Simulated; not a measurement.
# Sb started on a K site and Sb started on a K site in perovskite KNbO3, 40 atoms, charge 0

Wanted: geometry and frontier levels of the defect cell, compared across PBEsol, HSE06 and r²SCAN.

All numbers are computed with an electronic-structure code (PAW, plane waves).

## (1) The system as built

40 atoms (6 K, 2 Sb, 8 Nb, 24 O); a = 7.973 Å, b = 7.973 Å, c = 7.973 Å, α = 90.00°, β = 90.00°, γ = 90.00°. All atoms were shaken off their sites by about 0.02 Å along each axis. Defect site 1: (0.500, 0.500, 0.500). Defect site 2: (0.000, 0.500, 0.500).

Steps to follow: (2) PBEsol relaxation at the single k point (¼, ¼, ¼), on 8 threads of Intel Xeon Platinum 8259CL at 2.50GHz; (3) HSE06 single point at the single k point (¼, ¼, ¼), on 8 threads of Intel Xeon Platinum 8259CL at 2.50GHz; (4) r²SCAN single point at the single k point (¼, ¼, ¼), on 8 threads of Intel Xeon Platinum 8259CL at 2.50GHz.

## (2) PBEsol relaxation in the fixed cell

Contents of in.yaml:

```yaml
crystal:
  lattice:
    - [7.972960, 0.000000, 0.000000]
    - [0.000000, 7.972960, 0.000000]
    - [0.000000, 0.000000, 7.972960]
  atoms:
    - { symbol: K, position: [0.997842, 0.998896, 0.003366] }
    - { symbol: K, position: [0.000028, 0.996411, 0.500081] }
    - { symbol: K, position: [0.001676, 0.500274, 0.000851] }
    - { symbol: K, position: [0.498245, 0.996777, 0.999582] }
    - { symbol: K, position: [0.499269, 0.999222, 0.498544] }
    - { symbol: K, position: [0.497735, 0.502136, 0.998651] }
    - { symbol: Sb, position: [0.002292, 0.502415, 0.500360] }
    - { symbol: Sb, position: [0.501880, 0.497799, 0.502798] }
    - { symbol: Nb, position: [0.248804, 0.246661, 0.248426] }
    - { symbol: Nb, position: [0.251229, 0.250297, 0.748791] }
    - { symbol: Nb, position: [0.252147, 0.752184, 0.251949] }
    - { symbol: Nb, position: [0.248542, 0.746873, 0.757435] }
    - { symbol: Nb, position: [0.749969, 0.250684, 0.247635] }
    - { symbol: Nb, position: [0.746927, 0.249619, 0.746185] }
    - { symbol: Nb, position: [0.749138, 0.750546, 0.252221] }
    - { symbol: Nb, position: [0.751615, 0.751182, 0.745658] }
    - { symbol: O, position: [0.249282, 0.246258, 0.002318] }
    - { symbol: O, position: [0.252147, 0.248721, 0.502207] }
    - { symbol: O, position: [0.249976, 0.751157, 0.998178] }
    - { symbol: O, position: [0.250704, 0.748439, 0.496698] }
    - { symbol: O, position: [0.752313, 0.246647, 0.001034] }
    - { symbol: O, position: [0.750725, 0.248999, 0.505276] }
    - { symbol: O, position: [0.750791, 0.751143, 0.999699] }
    - { symbol: O, position: [0.749587, 0.749616, 0.504982] }
    - { symbol: O, position: [0.001832, 0.244684, 0.250810] }
    - { symbol: O, position: [0.002186, 0.256352, 0.750755] }
    - { symbol: O, position: [0.999468, 0.744209, 0.252438] }
    - { symbol: O, position: [0.997704, 0.747223, 0.746597] }
    - { symbol: O, position: [0.504141, 0.252228, 0.246219] }
    - { symbol: O, position: [0.500220, 0.254058, 0.753152] }
    - { symbol: O, position: [0.501639, 0.751421, 0.248601] }
    - { symbol: O, position: [0.500181, 0.748656, 0.751497] }
    - { symbol: O, position: [0.252583, 0.000229, 0.248105] }
    - { symbol: O, position: [0.248295, 0.998313, 0.747928] }
    - { symbol: O, position: [0.250684, 0.501824, 0.250525] }
    - { symbol: O, position: [0.251802, 0.497682, 0.750593] }
    - { symbol: O, position: [0.748412, 0.999632, 0.247901] }
    - { symbol: O, position: [0.750538, 0.000694, 0.748661] }
    - { symbol: O, position: [0.750011, 0.501531, 0.253029] }
    - { symbol: O, position: [0.752156, 0.499153, 0.754656] }
  symmetry: { detect: false }
kpoints:
  mp_grid: { grid: [1, 1, 1], shift: [0.25, 0.25, 0.25] }
hamiltonian:
  xc: pbesol
scf:
  occupations: { method: fermi_dirac, width: 0.01 }
relax:
  f_tol: 0.03
  max_steps: 80
  escape_saddle: false
  adjacent_minimum: "off"
output:
  forces: true
  eigenvalues: true
  populations: true
  write_density: true
  write_potential: true
  elf: true
  volumetric_format: npy
```

Command:

```sh
> dft run in.yaml --threads 8 --pin off --max-ram 13300MiB --runs-dir r --events-out ev --progress --plain
```

Standard output:

```text
Pseudopotentials: kind: paw
Functional definition: PBEsol
  exchange = pbesol_x
  correlation = pbesol_c
Crystal: 40 atoms, lattice volume = 506.826 Å³
Basis set: ecut = 420 eV, 9843 PW (Γ), exchange–correlation on 108×108×108 points (8 copies of the dense FFT grid, shifted against one another)
Bands: 206, of which v1, the nominal top of the filled ones, is band 166 counted from 1 (165 counted from 0)
Symmetry: 1 space group operations
k-points: 1
Non-local potential: K, projectors of the file, l = 0: 3, l = 1: 2, l = 2: 2
Non-local potential: Sb, projectors of the file, l = 0: 2, l = 1: 2, l = 2: 2, l = 3: 2
Non-local potential: Nb, projectors of the file, l = 0: 3, l = 1: 2, l = 2: 2, l = 3: 1
Non-local potential: O, projectors of the file, l = 0: 2, l = 1: 2, l = 2: 1
PAW form: soft (Blöchl's): semilocal exchange-correlation on the pseudo side does not see the compensation charge
PAW frozen core: K, regenerated for the run's functional, and the local potential with it (the file was generated under x = pbe(κ = 0.804, μ = 0.2195149727645171), c = pbe(β = 0.06672455060314922))
PAW frozen core: Sb, regenerated for the run's functional, and the local potential with it (the file was generated under x = pbe(κ = 0.804, μ = 0.2195149727645171), c = pbe(β = 0.06672455060314922))
PAW frozen core: Nb, regenerated for the run's functional, and the local potential with it (the file was generated under x = pbe(κ = 0.804, μ = 0.2195149727645171), c = pbe(β = 0.06672455060314922))
PAW frozen core: O, regenerated for the run's functional, and the local potential with it (the file was generated under x = pbe(κ = 0.804, μ = 0.2195149727645171), c = pbe(β = 0.06672455060314922))
PAW one-centre angular grid: K, 110 points (default); XC on 64 Gauss nodes
PAW one-centre angular grid: Sb, 590 points (default); XC on 64 Gauss nodes
PAW one-centre angular grid: Nb, 590 points (default); XC on 64 Gauss nodes
PAW one-centre angular grid: O, 110 points (default); XC on 64 Gauss nodes
Initial density: superposition of atomic densities (neutral atoms: chi_scale 0, normalization atom), corrected by the library's trained network
Initial wavefunctions: pseudopotential atomic-orbital guess
Functional: x = pbesol(κ = 0.804, μ = 0.12345679012345678), c = pbesol(β = 0.046)
SCF iter   1: F=—  HF=-71368.199807 eV  |F-HF|=—  |Δ(HF+E_count)|=         —  Δρ=2.10e-2  dr2=2.60e0  ethr=1.77e-3  ⟨swp⟩=6.0  Hψ=850  notcnv=0  defer=5
preconditioner: auto → Resta (q_TF=auto, 2.543 Å⁻¹)  ε∞=5.8  [insulator: Δε(μ)=0.117 eV  Ē_g=11.561 eV  σ=0.010 eV  W_gap=0.99  n_scr=146 (ndim 8)  ℏωp=25.3 eV  f_vac=0.010  D(μ)=1.16/eV (n_scr^D=0)  ε∞_Penn≈5.8]
SCF iter   2: F=—  HF=-71367.734718 eV  |F-HF|=—  |Δ(HF+E_count)|=   4.65e-1  Δρ=8.23e-3  dr2=3.72e-1  ethr=7.83e-4  ⟨swp⟩=2.0  Hψ=315  notcnv=0  defer=30
SCF iter   3: F=—  HF=-71367.686916 eV  |F-HF|=—  |Δ(HF+E_count)|=   4.78e-2  Δρ=3.43e-3  dr2=1.22e-1  ethr=1.12e-4  ⟨swp⟩=2.0  Hψ=281  notcnv=0  defer=30
SCF iter   4: F=—  HF=-71367.677287 eV  |F-HF|=—  |Δ(HF+E_count)|=   9.63e-3  Δρ=1.57e-3  dr2=1.83e-2  ethr=3.68e-5  ⟨swp⟩=2.0  Hψ=181  notcnv=0  defer=30
SCF iter   5: F=—  HF=-71367.679713 eV  |F-HF|=—  |Δ(HF+E_count)|=   2.43e-3  Δρ=4.41e-4  dr2=1.89e-3  ethr=5.52e-6  ⟨swp⟩=2.0  Hψ=292  notcnv=0  defer=30
SCF iter   6: F=—  HF=-71367.679679 eV  |F-HF|=—  |Δ(HF+E_count)|=   3.40e-5  Δρ=1.43e-4  dr2=1.14e-4  ethr=5.68e-7  ⟨swp⟩=2.0  Hψ=253  notcnv=0  defer=30
SCF iter   7: F=-71367.679675 eV  HF=-71367.679676 eV  |F-HF|=1.17e-6  |Δ(HF+E_count)|=   3.40e-6  Δρ=3.98e-5  dr2=8.45e-6  ethr=6.78e-9  ⟨swp⟩=15.0  Hψ=1742  notcnv=0
SCF 1 converged in 7 iterations: F = -71367.679675 eV  dr2 = 8.45e-6
relax step   1: F+E_penalty+E_count = -71367.67967452 eV  Δ(F+E_penalty+E_count) = +0.000e0 eV  max|allowed force component| = 2.538e0 eV/Å  Δτ_max = 0.0000 Å  (7 SCF iters, dr2 threshold 2.25e-5 eV, accepted)
[... from here on, the SCF cycles and remarks between the steps are left out ...]
relax step   2: F+E_penalty+E_count = -71368.34924554 eV  Δ(F+E_penalty+E_count) = -6.696e-1 eV  max|allowed force component| = 8.858e-1 eV/Å  Δτ_max = 0.1603 Å  (6 SCF iters, dr2 threshold 1.00e-4 eV, accepted)
relax step   3: F+E_penalty+E_count = -71368.58463377 eV  Δ(F+E_penalty+E_count) = -2.354e-1 eV  max|allowed force component| = 9.960e-1 eV/Å  Δτ_max = 0.1011 Å  (6 SCF iters, dr2 threshold 4.90e-5 eV, accepted)
relax step   4: F+E_penalty+E_count = -71368.91810198 eV  Δ(F+E_penalty+E_count) = -3.335e-1 eV  max|allowed force component| = 9.646e-1 eV/Å  Δτ_max = 0.1980 Å  (8 SCF iters, dr2 threshold 1.00e-4 eV, accepted)
relax step   5: F+E_penalty+E_count = -71369.16645342 eV  Δ(F+E_penalty+E_count) = -2.484e-1 eV  max|allowed force component| = 9.480e-1 eV/Å  Δτ_max = 0.1916 Å  (10 SCF iters, dr2 threshold 1.00e-4 eV, accepted)
relax step   6: F+E_penalty+E_count = -71369.41009498 eV  Δ(F+E_penalty+E_count) = -2.436e-1 eV  max|allowed force component| = 6.553e-1 eV/Å  Δτ_max = 0.1181 Å  (10 SCF iters, dr2 threshold 1.00e-4 eV, accepted)
relax step   7: F+E_penalty+E_count = -71369.69118694 eV  Δ(F+E_penalty+E_count) = -2.811e-1 eV  max|allowed force component| = 5.090e-1 eV/Å  Δτ_max = 0.2000 Å  (9 SCF iters, dr2 threshold 1.00e-4 eV, accepted)
relax step   8: F+E_penalty+E_count = -71369.82644706 eV  Δ(F+E_penalty+E_count) = -1.353e-1 eV  max|allowed force component| = 9.975e-1 eV/Å  Δτ_max = 0.1940 Å  (11 SCF iters, dr2 threshold 1.00e-4 eV, accepted)
relax step   9: F+E_penalty+E_count = -71369.96957037 eV  Δ(F+E_penalty+E_count) = -1.431e-1 eV  max|allowed force component| = 4.169e-1 eV/Å  Δτ_max = 0.0687 Å  (10 SCF iters, dr2 threshold 1.00e-4 eV, accepted)
relax step  10: F+E_penalty+E_count = -71370.12091215 eV  Δ(F+E_penalty+E_count) = -1.513e-1 eV  max|allowed force component| = 3.486e-1 eV/Å  Δτ_max = 0.2000 Å  (12 SCF iters, dr2 threshold 3.03e-5 eV, accepted)
relax step  11: F+E_penalty+E_count = -71370.15594727 eV  Δ(F+E_penalty+E_count) = -3.504e-2 eV  max|allowed force component| = 7.817e-1 eV/Å  Δτ_max = 0.2000 Å  (12 SCF iters, dr2 threshold 2.12e-5 eV, accepted)
relax step  12: F+E_penalty+E_count = -71370.25382871 eV  Δ(F+E_penalty+E_count) = -9.788e-2 eV  max|allowed force component| = 7.849e-1 eV/Å  Δτ_max = 0.0964 Å  (8 SCF iters, dr2 threshold 1.00e-4 eV, accepted)
relax step  13: F+E_penalty+E_count = -71370.31663570 eV  Δ(F+E_penalty+E_count) = -6.281e-2 eV  max|allowed force component| = 5.455e-1 eV/Å  Δτ_max = 0.0830 Å  (7 SCF iters, dr2 threshold 1.00e-4 eV, accepted)
relax step  14: F+E_penalty+E_count = -71370.34831630 eV  Δ(F+E_penalty+E_count) = -3.168e-2 eV  max|allowed force component| = 3.427e-1 eV/Å  Δτ_max = 0.1921 Å  (10 SCF iters, dr2 threshold 1.00e-4 eV, accepted)
relax step  15: F+E_penalty+E_count = -71370.35617015 eV  Δ(F+E_penalty+E_count) = -7.854e-3 eV  max|allowed force component| = 3.543e-1 eV/Å  Δτ_max = 0.0678 Å  (8 SCF iters, dr2 threshold 4.64e-5 eV, accepted)
relax step  16: F+E_penalty+E_count = -71370.40504729 eV  Δ(F+E_penalty+E_count) = -4.888e-2 eV  max|allowed force component| = 3.987e-1 eV/Å  Δτ_max = 0.2000 Å  (10 SCF iters, dr2 threshold 4.96e-5 eV, accepted)
relax step  17: F+E_penalty+E_count = -71370.42978076 eV  Δ(F+E_penalty+E_count) = -2.473e-2 eV  max|allowed force component| = 2.182e-1 eV/Å  Δτ_max = 0.0277 Å  (7 SCF iters, dr2 threshold 1.00e-4 eV, accepted)
relax step  18: F+E_penalty+E_count = -71370.46420000 eV  Δ(F+E_penalty+E_count) = -3.442e-2 eV  max|allowed force component| = 4.106e-1 eV/Å  Δτ_max = 0.2000 Å  (9 SCF iters, dr2 threshold 1.43e-5 eV, accepted)
relax step  19: F+E_penalty+E_count = -71370.53019788 eV  Δ(F+E_penalty+E_count) = -6.600e-2 eV  max|allowed force component| = 2.524e-1 eV/Å  Δτ_max = 0.0520 Å  (6 SCF iters, dr2 threshold 5.05e-5 eV, accepted)
relax step  20: F+E_penalty+E_count = -71370.68667766 eV  Δ(F+E_penalty+E_count) = -1.565e-1 eV  max|allowed force component| = 6.704e-1 eV/Å  Δτ_max = 0.2000 Å  (7 SCF iters, dr2 threshold 2.41e-5 eV, accepted)
relax step  21: F+E_penalty+E_count = -71370.73221697 eV  Δ(F+E_penalty+E_count) = -4.554e-2 eV  max|allowed force component| = 1.156e0 eV/Å  Δτ_max = 0.1973 Å  (7 SCF iters, dr2 threshold 1.00e-4 eV, accepted)
relax step  22: F+E_penalty+E_count = -71370.84109067 eV  Δ(F+E_penalty+E_count) = -1.089e-1 eV  max|allowed force component| = 3.631e-1 eV/Å  Δτ_max = 0.0915 Å  (6 SCF iters, dr2 threshold 1.00e-4 eV, accepted)
relax step  23: F+E_penalty+E_count = -71370.88600053 eV  Δ(F+E_penalty+E_count) = -4.491e-2 eV  max|allowed force component| = 1.702e-1 eV/Å  Δτ_max = 0.0808 Å  (6 SCF iters, dr2 threshold 1.30e-5 eV, accepted)
relax step  24: F+E_penalty+E_count = -71370.89220557 eV  Δ(F+E_penalty+E_count) = -6.205e-3 eV  max|allowed force component| = 8.515e-2 eV/Å  Δτ_max = 0.0151 Å  (6 SCF iters, dr2 threshold 2.86e-6 eV, accepted)
relax step  25: F+E_penalty+E_count = -71370.89384836 eV  Δ(F+E_penalty+E_count) = -1.643e-3 eV  max|allowed force component| = 4.382e-2 eV/Å  Δτ_max = 0.0100 Å  (6 SCF iters, dr2 threshold 1.59e-6 eV, accepted)
relax step  26: F+E_penalty+E_count = -71370.89446493 eV  Δ(F+E_penalty+E_count) = -6.166e-4 eV  max|allowed force component| = 2.629e-2 eV/Å  Δτ_max = 0.0064 Å  (6 SCF iters, accepted)
SCF converged after 6 iterations
Free energy (F): -71370.894465 eV
Harris-Foulkes:  -71370.894465 eV  (|F-HF|=1.22e-8)
Internal energy: -71370.894465 eV  (E = F + TS)
E sigma→0 (E₀):  -71370.894465 eV
Entropy (-TS):   -0.000000 eV (-0.000 meV/atom)
Fermi energy:    11.974475 eV
--- Per-component energies (eV) ---
  E_band       = -1766.503799
  E_kinetic    = 9328.177320
  E_local      = -21180.889198  (includes V_loc(G=0)·N_el)
  E_nonlocal   = 2910.779682
  E_hartree    = 7597.649728
  E_xc         = -4236.424690
  E_vxc        = -5140.589021  (∫ρ·V_xc dr)
  E_paw        = -41359.267529  (= ΣΔE_a)
  E_vpaw       = -2879.339793  (= ΣTr[D̂ρ^β])
  E_aug_tail   = 0.058959  (compensation charges beyond the density's cutoff)
  E_ewald      = -24434.646342
  E_core_change = 3.667606  (= ΣΔE_core)
  E_smearing   = -0.000000  (= −TS)
  E_closure    = 0.000000  (closes the sum)
  Σ components = -71370.894465   (vs F -71370.894465, Δ=0.00e0)
--- Forces (eV/Å), atoms counted from 1 ---
  atom   1  K     -0.00133521    -0.00045923     0.00212121
  atom   2  K      0.00071739     0.00185573    -0.00231237
[... 4 atoms left out ...]
  atom   7  Sb     0.00546328    -0.00213326    -0.00851545
  atom   8  Sb     0.00301320    -0.00590799    -0.00862712
[... 1 atom left out ...]
  atom  10  Nb     0.00049182    -0.00302360    -0.00165267
  atom  11  Nb    -0.00634339    -0.00305875     0.00110251
  atom  12  Nb     0.00129395    -0.00336480     0.00334394
[... 1 atom left out ...]
  atom  14  Nb     0.00331509    -0.00648468    -0.02306714
  atom  15  Nb    -0.00901798    -0.00615503    -0.02628850
  atom  16  Nb     0.01518604     0.01243286     0.02274180
[... 1 atom left out ...]
  atom  18  O      0.00587991    -0.00217903     0.00180846
[... 1 atom left out ...]
  atom  20  O     -0.00922999     0.00276618    -0.00150484
  atom  21  O      0.00133056     0.00169102     0.01216627
  atom  22  O     -0.00301855    -0.00751927     0.01480715
[... 7 atoms left out ...]
  atom  30  O      0.00738513     0.00630688     0.00590260
  atom  31  O      0.01448091    -0.00251362     0.00606392
[... 3 atoms left out ...]
  atom  35  O      0.00324151     0.00483314     0.00019983
  atom  36  O     -0.00743068     0.00523523     0.00048092
[... 1 atom left out ...]
  atom  38  O     -0.00978419     0.00211286    -0.00487930
[... 2 atoms left out ...]
  max |Σ_I F_I| component: 4.01e-5 eV/Å
--- Band table (eV) ---
  k-point 0: bands = [... 154 lower levels ..., "7.9589", "8.0339", "8.2801", "8.3792", "8.4364", "8.5352", "8.6148", "8.6786", "8.6974", "8.8047", "11.7573", "11.8282", "12.1225", "12.1406", "12.1570", "12.2517", "12.9893", "13.0547", "13.2111", "13.2229", "13.2256", "13.3689", "13.4676", "13.4822", ... 28 higher levels ...]
--- Relaxed structure (26 steps of the walk, 26 accepted, 0 SCFs on fresh bases) ---
  F+E_penalty+E_count = -71370.89446493 eV   max|allowed force component| = 2.629e-2 eV/Å
  atoms:
    - { symbol: K, position: [0.9949814629208729, 0.9992217444715965, 4.257570171548199e-5] }
    - { symbol: K, position: [-0.0027585147174592193, 0.9991706890866865, 0.5003970232200222] }
[... 4 atoms left out ...]
    - { symbol: Sb, position: [-0.09219407120783107, 0.4991991540708901, 0.5002782230953137] }
    - { symbol: Sb, position: [0.40835607023877024, 0.4990977777809715, 0.4999699958084543] }
[... 1 atom left out ...]
    - { symbol: Nb, position: [0.23927243326660905, 0.24449645319635413, 0.7541956314075744] }
    - { symbol: Nb, position: [0.23937239355546697, 0.75335498003346, 0.24524105585384334] }
    - { symbol: Nb, position: [0.2386502421197331, 0.7567390466969056, 0.7575645862290391] }
[... 5 atoms left out ...]
    - { symbol: O, position: [0.2756022325452283, 0.2656771949421517, 0.5015730926907807] }
[... 1 atom left out ...]
    - { symbol: O, position: [0.27616234738172185, 0.732581696648116, 0.49960216691509973] }
[... 14 atoms left out ...]
    - { symbol: O, position: [0.2759452425392888, 0.5007655544598119, 0.26627042333034884] }
    - { symbol: O, position: [0.2763700616969837, 0.4987283236605802, 0.7336216168350013] }
[... 4 atoms left out; the next input holds them all, rounded ...]
--- Löwdin populations: 40 sites ---
  site symbol       q [e]
     0      K      8.1800
     1      K      8.2047
[... 4 atoms left out ...]
     6     Sb     13.6066
     7     Sb     13.6069
[... 1 atom left out ...]
     9     Nb     11.7290
    10     Nb     11.7289
    11     Nb     11.6995
[... 5 atoms left out ...]
    17      O      6.7309
[... 1 atom left out ...]
    19      O      6.7319
[... 14 atoms left out ...]
    34      O      6.7309
    35      O      6.7319
[... 4 atoms left out ...]
  spilling = 0.005101 (of n_electrons = 332.000000)
```

Wall time 99 s (8 threads of Intel Xeon Platinum 8259CL at 2.50GHz, shared host); peak memory 1 GiB.

The walk, one in 2:

| accepted step | energy change (eV) | largest force component (eV/Å) | SCF cycles |
| --- | --- | --- | --- |
| 1 | 0.000 | 2.538 | 7 |
| 3 | -0.905 | 0.996 | 6 |
| 5 | -1.487 | 0.948 | 10 |
| 7 | -2.012 | 0.509 | 9 |
| 9 | -2.290 | 0.417 | 10 |
| 11 | -2.476 | 0.782 | 12 |
| 13 | -2.637 | 0.545 | 7 |
| 15 | -2.676 | 0.354 | 8 |
| 17 | -2.750 | 0.218 | 7 |
| 19 | -2.851 | 0.252 | 6 |
| 21 | -3.053 | 1.156 | 7 |
| 23 | -3.206 | 0.170 | 6 |
| 25 | -3.214 | 0.044 | 6 |
| 26 | -3.215 | 0.026 | 6 |

Largest shifts, less the median shift:

| atom | shift (Å) | dx | dy | dz |
| --- | --- | --- | --- | --- |
| Sb7 | 0.787 | -0.787 | -0.027 | -0.003 |
| Sb8 | 0.779 | -0.779 | 0.009 | -0.025 |
| O40 | 0.225 | 0.147 | -0.005 | -0.171 |
| O24 | 0.221 | 0.169 | -0.136 | -0.045 |
| O22 | 0.214 | 0.167 | 0.130 | -0.032 |
| O20 | 0.214 | 0.170 | -0.128 | 0.020 |
| O36 | 0.213 | 0.163 | 0.007 | -0.138 |
| O35 | 0.208 | 0.168 | -0.010 | 0.123 |

The shell about the placed atom Sb8 (Å):

| atom | before (Å) | after (Å) | own shift (Å) |
| --- | --- | --- | --- |
| O20 | 2.830 | 2.139 | 0.240 |
| O36 | 2.807 | 2.140 | 0.238 |
| O18 | 2.812 | 2.141 | 0.231 |
| O35 | 2.839 | 2.142 | 0.237 |
| O29 | 2.832 | 2.906 | 0.053 |
| O32 | 2.816 | 2.946 | 0.050 |
| O30 | 2.786 | 2.947 | 0.068 |
| O31 | 2.863 | 2.948 | 0.036 |

Spacing of the frontier levels at the single k point (¼, ¼, ¼): 0.29 eV (11.828 to 12.122 eV).

Density in a lattice plane of the grid's cell (edges 7.97 and 7.97 Å, at 0.499 of the third edge), which holds K and Sb and O.

Values in e/Å³, 12 rows by 12 columns:
```
 2.03  0.59  0.06  0.05  0.08  0.68  2.04  0.60  0.06  0.05  0.08  0.68
 0.09  0.06  0.15  0.67  0.46  0.10  0.09  0.06  0.15  0.68  0.44  0.10
 0.03  0.05  0.53  6.30  3.51  0.19  0.03  0.05  0.56  6.41  3.35  0.18
 0.10  0.05  0.28  2.31  1.40  0.26  0.10  0.06  0.30  2.36  1.35  0.26
 0.58  0.12  0.07  0.23  0.83  2.37  0.58  0.12  0.07  0.23  0.84  2.39
 1.56  0.19  0.05  0.16  3.65 21.13  1.59  0.19  0.05  0.16  3.73 21.06
 0.57  0.12  0.07  0.23  0.83  2.37  0.58  0.12  0.07  0.23  0.83  2.34
 0.10  0.05  0.29  2.31  1.38  0.26  0.10  0.06  0.29  2.35  1.38  0.26
 0.03  0.05  0.53  6.34  3.47  0.19  0.03  0.05  0.54  6.35  3.41  0.19
 0.09  0.06  0.15  0.68  0.45  0.10  0.09  0.06  0.15  0.67  0.45  0.10
 2.04  0.59  0.06  0.05  0.08  0.68  2.04  0.60  0.06  0.05  0.08  0.69
 4.14  1.89  0.08  0.02  0.10  2.17  4.14  1.91  0.08  0.02  0.10  2.19
```
Columns run along the first of these edges and rows up along the second, over one cell in 12 and 12 even steps from the bottom left corner. Atoms in the plane (fractional): K at (1.00, 0.00), K at (0.50, 0.00), Sb at (0.91, 0.50), Sb at (0.41, 0.50), O at (0.28, 0.27), O at (0.28, 0.73), O at (0.78, 0.27), O at (0.77, 0.73).

ELF in the same plane.

Values, 12 rows by 12 columns:
```
0.87 0.72 0.03 0.06 0.04 0.70 0.87 0.72 0.03 0.06 0.04 0.70
0.12 0.03 0.30 0.72 0.66 0.06 0.12 0.03 0.31 0.73 0.65 0.06
0.02 0.05 0.72 0.53 0.78 0.38 0.02 0.05 0.73 0.51 0.78 0.36
0.23 0.05 0.55 0.79 0.74 0.24 0.23 0.05 0.56 0.79 0.74 0.24
0.51 0.43 0.07 0.26 0.24 0.22 0.51 0.43 0.07 0.26 0.24 0.21
0.34 0.72 0.05 0.16 0.14 0.00 0.34 0.72 0.05 0.16 0.14 0.00
0.51 0.43 0.07 0.26 0.24 0.21 0.51 0.43 0.07 0.26 0.24 0.22
0.23 0.05 0.55 0.79 0.74 0.24 0.23 0.05 0.56 0.79 0.74 0.24
0.02 0.05 0.73 0.52 0.78 0.37 0.02 0.05 0.73 0.52 0.78 0.37
0.12 0.03 0.30 0.73 0.66 0.06 0.12 0.03 0.30 0.72 0.65 0.06
0.87 0.72 0.03 0.06 0.04 0.70 0.87 0.72 0.03 0.06 0.04 0.70
0.52 0.87 0.13 0.01 0.16 0.87 0.52 0.87 0.13 0.01 0.16 0.87
```
Columns run along the first of these edges and rows up along the second, over one cell in 12 and 12 even steps from the bottom left corner. Atoms in the plane (fractional): K at (1.00, 0.00), K at (0.50, 0.00), Sb at (0.91, 0.50), Sb at (0.41, 0.50), O at (0.28, 0.27), O at (0.28, 0.73), O at (0.78, 0.27), O at (0.77, 0.73).

Both are smooth fields of the valence electrons: close to the nuclei they are not physical.

Maxima of ELF outside the ion cores: 0.84 in the shell around O, 0.6 Å from O; 0.83 beside O, off the lines to its neighbours, 0.6 Å from O; 0.78 beside Sb, off the lines to its neighbours, 1.3 Å from Sb.

(Continued in part 2 of 3.)
